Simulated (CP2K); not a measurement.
# CH4BNOSi (SMILES OB1C=N[SiH2]1): GFN2-xTB

What is the energy difference between two shapes of CH4BNOSi at GFN2-xTB? 

The results are computed with CP2K 2026.2.

1 further run of the same task is left out (it didn't finish).

### 1 The molecule

The species is CH4BNOSi (9 atoms), meant as a singlet with charge 0. As SMILES, `OB1C=N[SiH2]1`. The coordinates come from a GFN2-xTB relaxation. This is one conformer, not always the lowest.

Bond lengths: O1–B2 1.336 Å, B2–C3 1.563 Å, C3–N4 1.285 Å, B2–Si5 1.977 Å, N4–Si5 1.796 Å, O1–H6 0.957 Å, C3–H7 1.086 Å, Si5–H8 1.464 Å, Si5–H9 1.467 Å. Some angles: O1–B2–C3 125.5°, O1–B2–Si5 139.8°, C3–B2–Si5 84.2°, B2–C3–N4 100.7°, C3–N4–Si5 100.6°, B2–Si5–N4 71.2°, B2–O1–H6 119.3°, B2–C3–H7 138.8°, N4–C3–H7 119.6°, B2–Si5–H8 122.5°.

### 2 Energy and forces at GFN2-xTB

File molecule.pdb:

```
HETATM    1 O    MOL A   1      -0.413   1.693  -1.119  1.00  0.00           O
HETATM    2 B    MOL A   1       0.108   0.767  -0.309  1.00  0.00           B
HETATM    3 C    MOL A   1       1.086  -0.373  -0.743  1.00  0.00           C
HETATM    4 N    MOL A   1       0.580  -1.374  -0.116  1.00  0.00           N
HETATM    5 Si   MOL A   1      -0.466  -0.526   1.072  1.00  0.00          SI
HETATM    6 H    MOL A   1      -1.204   2.160  -0.849  1.00  0.00           H
HETATM    7 H    MOL A   1       1.880  -0.538  -1.465  1.00  0.00           H
HETATM    8 H    MOL A   1       0.218  -0.659   2.359  1.00  0.00           H
HETATM    9 H    MOL A   1      -1.790  -1.149   1.171  1.00  0.00           H
END
```

File job.inp:

```
&GLOBAL
  PROJECT_NAME job
  RUN_TYPE ENERGY_FORCE
  PRINT_LEVEL MEDIUM
&END GLOBAL
&FORCE_EVAL
  METHOD QS
  &DFT
    CHARGE 0
    MULTIPLICITY 1
    &QS
      METHOD XTB
      EPS_DEFAULT 1.0E-10
      &XTB
        GFN_TYPE TBLITE
        &TBLITE
          METHOD GFN2
        &END TBLITE
        CHECK_ATOMIC_CHARGES F
      &END XTB
    &END QS
    # cluster boundary conditions
    &POISSON
      PERIODIC NONE
      POISSON_SOLVER ANALYTIC
    &END POISSON
    &SCF
      SCF_GUESS ATOMIC
      EPS_SCF 1.0E-06
      MAX_SCF 150
      ADDED_MOS 4
      &DIAGONALIZATION
        ALGORITHM STANDARD
      &END DIAGONALIZATION
      &MIXING
        METHOD DIRECT_P_MIXING
        ALPHA 0.4
      &END MIXING
      &SMEAR ON
        METHOD FERMI_DIRAC
        ELECTRONIC_TEMPERATURE [K] 300
      &END SMEAR
    &END SCF
    # extra output
    &PRINT
      &MOMENTS
        PERIODIC F
        REFERENCE COM
        MAX_MOMENT 1
      &END MOMENTS
      &MO ON
        ENERGIES T
        OCCUPATION_NUMBERS T
        NDIGITS 6
        &EACH
          QS_SCF 0
        &END EACH
        ADD_LAST NUMERIC
      &END MO
      &HIRSHFELD OFF
      &END HIRSHFELD
    &END PRINT
  &END DFT
  &SUBSYS
    # box in angstrom
    &CELL
      ABC [angstrom] 19.7 19.5 19.8
      PERIODIC NONE
    &END CELL
    &TOPOLOGY
      COORD_FILE_NAME molecule.pdb
      COORD_FILE_FORMAT PDB
      CONN_FILE_FORMAT OFF
      &CENTER_COORDINATES
      &END CENTER_COORDINATES
    &END TOPOLOGY
  &END SUBSYS
  # extra output
  &PRINT
    &FORCES ON
    &END FORCES
  &END PRINT
&END FORCE_EVAL
```

On the command line:

```sh
$ OMP_NUM_THREADS=1 cp2k.psmp job.inp > job.out
```

Standard output, shortened:

```text
CP2K| version string:                                       CP2K version 2026.2
[...]
 GLOBAL| Method name                                                        CP2K
[...]
 GLOBAL| Run type                                                   ENERGY_FORCE
[...]
                             - Atoms:                                          9
[...]
                             - Spherical basis functions:                     29
[...]
 Number of electrons:                                                         26
[...]
  *** SCF run converged in    19 steps ***
[...]
  Fermi energy:                                                -0.30083393481767
[...]
 TB_DIPOLE| Moment [Debye]         -1.68234782       2.65053908       1.19890841
 TB_DIPOLE| Derivative [a.u.]       0.00000000       0.00000000       0.00000000
[...]
 ENERGY| Total FORCE_EVAL ( QS ) energy [hartree]            -14.093262571501938
 FORCES| Atomic forces [hartree/bohr]
 FORCES|   Atom     x               y               z               |f|
 FORCES|      1  5.21085911E-04 -5.42152071E-04  1.14198490E-04   7.60592328E-04
 FORCES|      2 -1.51505746E-04  1.38243934E-04  6.71507339E-06   2.05208354E-04
 FORCES|      3 -5.10003321E-05 -1.45644794E-04 -1.58117854E-04   2.20940480E-04
 FORCES|      4  4.49107771E-05  1.86224280E-04 -3.23225401E-05   1.94270963E-04
 FORCES|      5  6.96506169E-05  1.56925955E-05  1.48509157E-04   1.64779962E-04
 FORCES|      6 -3.99390561E-04  2.83027843E-04  3.94938314E-05   4.91098099E-04
 FORCES|      7  1.22473233E-05  3.33646816E-05  4.21374122E-05   5.51249528E-05
 FORCES|      8 -3.97597864E-05  1.67376452E-06 -1.10530706E-04   1.17476292E-04
 FORCES|      9 -6.23820219E-06  2.95697667E-05 -5.00828637E-05   5.84942690E-05
 FORCES| Sum    -4.76845668E-17 -4.91279109E-19 -5.11472375E-17
 FORCES| Total atomic force                                       6.99292440E-17
[...]
```

Run time: 0.28 s. Hardware: 1 thread of Arm Neoverse V1, shared host.

### 3 The distorted shape at the same level

File molecule.pdb:

```
HETATM    1 O    MOL A   1      -0.391   1.694  -1.151  1.00  0.00           O
HETATM    2 B    MOL A   1       0.105   0.736  -0.321  1.00  0.00           B
HETATM    3 C    MOL A   1       1.091  -0.357  -0.738  1.00  0.00           C
HETATM    4 N    MOL A   1       0.585  -1.396  -0.084  1.00  0.00           N
HETATM    5 Si   MOL A   1      -0.471  -0.546   1.087  1.00  0.00          SI
HETATM    6 H    MOL A   1      -1.220   2.175  -0.853  1.00  0.00           H
HETATM    7 H    MOL A   1       1.895  -0.544  -1.470  1.00  0.00           H
HETATM    8 H    MOL A   1       0.203  -0.682   2.380  1.00  0.00           H
HETATM    9 H    MOL A   1      -1.791  -1.145   1.158  1.00  0.00           H
END
```

File job.inp:

```
&GLOBAL
    PROJECT job
    RUN_TYPE ENERGY_FORCE
    PRINT_LEVEL MEDIUM
&END GLOBAL

&FORCE_EVAL
    METHOD QS
    &DFT
        CHARGE 0
        MULTIPLICITY 1
        # Quickstep
        &QS
            METHOD XTB
            EPS_DEFAULT 1.0E-10
            &XTB
                GFN_TYPE TBLITE
                &TBLITE
                    METHOD GFN2
                &END TBLITE
                CHECK_ATOMIC_CHARGES F
            &END XTB
        &END QS
        # cluster boundary conditions
        &POISSON
            PERIODIC NONE
            POISSON_SOLVER ANALYTIC
        &END POISSON
        &SCF
            SCF_GUESS ATOMIC
            EPS_SCF 1.0E-06
            MAX_SCF 150
            ADDED_MOS 4
            &DIAGONALIZATION
                ALGORITHM STANDARD
            &END DIAGONALIZATION
            &MIXING
                METHOD DIRECT_P_MIXING
                ALPHA 0.4
            &END MIXING
            &SMEAR ON
                METHOD FERMI_DIRAC
                ELECTRONIC_TEMPERATURE [K] 300
            &END SMEAR
        &END SCF
        # extra output
        &PRINT
            &MOMENTS
                PERIODIC F
                REFERENCE COM
                MAX_MOMENT 1
            &END MOMENTS
            &MO ON
                ENERGIES T
                OCCUPATION_NUMBERS T
                NDIGITS 6
                &EACH
                    QS_SCF 0
                &END EACH
                ADD_LAST NUMERIC
            &END MO
            &HIRSHFELD OFF
            &END HIRSHFELD
        &END PRINT
    &END DFT
    &SUBSYS
        &CELL
            ABC [angstrom] 19.7 19.6 19.8
            PERIODIC NONE
        &END CELL
        &TOPOLOGY
            COORD_FILE_NAME molecule.pdb
            COORD_FILE_FORMAT PDB
            CONN_FILE_FORMAT OFF
            &CENTER_COORDINATES
            &END CENTER_COORDINATES
        &END TOPOLOGY
    &END SUBSYS
    &PRINT
        &FORCES ON
        &END FORCES
    &END PRINT
&END FORCE_EVAL
```

On the command line:

```sh
$ OMP_NUM_THREADS=1 cp2k.psmp -i job.inp > job.out 2>&1
```

Standard output, shortened:

```text
CP2K| version string:                                       CP2K version 2026.2
[...]
 GLOBAL| Method name                                                        CP2K
[...]
 GLOBAL| Run type                                                   ENERGY_FORCE
[...]
                             - Atoms:                                          9
[...]
                             - Spherical basis functions:                     29
[...]
 Number of electrons:                                                         26
[...]
  *** SCF run converged in    19 steps ***
[...]
  Fermi energy:                                                -0.31364166263651
[...]
 TB_DIPOLE| Moment [Debye]         -1.71629256       2.53840616       1.26999283
 TB_DIPOLE| Derivative [a.u.]       0.00000000       0.00000000       0.00000000
[...]
 ENERGY| Total FORCE_EVAL ( QS ) energy [hartree]            -14.088703284738534
 FORCES| Atomic forces [hartree/bohr]
 FORCES|   Atom     x               y               z               |f|
 FORCES|      1 -2.34990565E-02  3.38047519E-03  2.10497737E-02   3.17289495E-02
 FORCES|      2 -1.21545929E-02  1.84101349E-02 -3.66090951E-03   2.23622328E-02
 FORCES|      3 -7.60721325E-04 -4.37600800E-02  9.75720144E-03   4.48411227E-02
 FORCES|      4  1.53797820E-02  3.18117630E-02 -2.07981955E-02   4.10011084E-02
 FORCES|      5  6.49072957E-03  4.76027136E-03 -4.05365711E-03   9.01231877E-03
 FORCES|      6  2.79696488E-02 -1.55014568E-02 -1.03485772E-02   3.36108535E-02
 FORCES|      7 -7.92607268E-03  2.58129795E-03  7.96707698E-03   1.15308301E-02
 FORCES|      8 -4.66103149E-04  8.41545707E-04 -6.06910666E-04   1.13744973E-03
 FORCES|      9 -5.03361381E-03 -2.52395124E-03  6.94197858E-04   5.67357987E-03
 FORCES| Sum    -7.02563008E-17  9.97465999E-18 -2.51209643E-16
 FORCES| Total atomic force                                       2.61039703E-16
[...]
```

Run time: 0.28 s. Hardware: 1 thread of Arm Neoverse V1, shared host.

### 4 Outcome

At GFN2-xTB:

| quantity | value |
| --- | --- |
| first shape: total energy | -14.09326 Eh |
| first shape: dipole moment (from atomic charges alone) | 3.36 D |
| first shape: HOMO energy | -9.42 eV |
| first shape: LUMO energy | -7.29 eV |
| first shape: HOMO–LUMO gap | 2.13 eV |
| first shape: largest force on an atom | 0.039 eV/Å |
| distorted shape: total energy | -14.08870 Eh |
| distorted shape: dipole moment (from atomic charges alone) | 3.32 D |
| distorted shape: HOMO energy | -9.53 eV |
| distorted shape: LUMO energy | -7.64 eV |
| distorted shape: HOMO–LUMO gap | 1.89 eV |
| distorted shape: largest force on an atom | 2.306 eV/Å |
| energy change with the atoms displaced | 0.124 eV |

**Reading.** With the atoms displaced the energy rises by 0.12 eV (2.9 kcal/mol). The dipole (first shape) comes from point charges on the atoms alone, without atomic dipoles, so it is partial. The dipole (distorted shape) comes from point charges on the atoms alone, without atomic dipoles, so it is partial.
